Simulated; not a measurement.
# Te3Mo: a trial structure relaxed, part 3 of 3

Aim: relax Te3Mo from this start, TiAl3 (D0_22) type (I4/mmm, No. 139), and see where it ends.

DFT PBE, scalar-relativistic, plane waves, PAW. The steps go on from the part before.

## Step 6: Can this result be trusted?

This run ends as converged, with warnings (band overlap at count, metallic iterate, unresolved pair at count). Its log warns: «a fill by count may have filled part of one level: at k-index 0 the highest filled band, 13.903367 eV, and the lowest empty band, 13.903367 eV, stand 1.243e-14 eV apart ...»

Look at the input: scf.occupations.method is fixed; scf.occupations.width is missing. The risk: fixed occupations where they can't hold. The run converged, but that does not make its result sound.

The way back: set scf.occupations.method to gaussian and scf.occupations.width to 0.1.

| run | ending | energy change | pressure (GPa) | gap (eV) | force (eV/Å) | cycles | time |
| --- | --- | --- | --- | --- | --- | --- | --- |
| step 4 | converged | 0 | 0.0 | 0.00 | 0.00 | - | 45 s |
| altered | converged | +104.2 meV/atom (σ→0) | 0.0 | 0.00 | 0.00 | 31 | 54 s |

Changing the smearing moves the energy by +104.2 meV/atom (σ→0 values), and the final volume goes from 92.32 to 94.54 Å³.

## Step 7: Results

What follows sums up all 3 parts. Changes of volume or cell count from the first structure of part 1.

Formation energies count from the elements, computed with the same settings in runs not shown here.

```
                          quantity                                                                      value
               cell (conventional)  a = 7.174 Å, b = 7.174 Å, c = 7.174 Å, α = 90.00°, β = 90.00°, γ = 90.00°
                       space group                                                            Fm-3m (No. 225)
                            volume                                                              23.08 Å³/atom
                   gap on the mesh                                                               none (metal)
formation energy from the elements                                                             +0.665 eV/atom
```

In words: The structure ended in another space group than at the start: I4/mmm to Fm-3m. The formation energy of +0.67 eV/atom is positive, so the elements lie lower than this structure; another structure of the compound can lie lower. Spin-orbit coupling is left out for Te.

Time and hardware: 4 timed runs behind this (inputs of 4 atoms) took 6.1 to 68 s of wall time each, on one thread of Intel Xeon Platinum 8488C (Sapphire Rapids). Of these: PBE single point, 6.1 s; PBE cell relaxation (2 runs), 45 to 68 s each. Launch command: `dft run input.yaml --threads 1 --pin off --max-ram 2560MiB --backend cpu --events-out ev --progress --plain --runs-dir out`. This isn't a like-for-like benchmark. The hosts were shared, so the times are rough. The program was a development build.
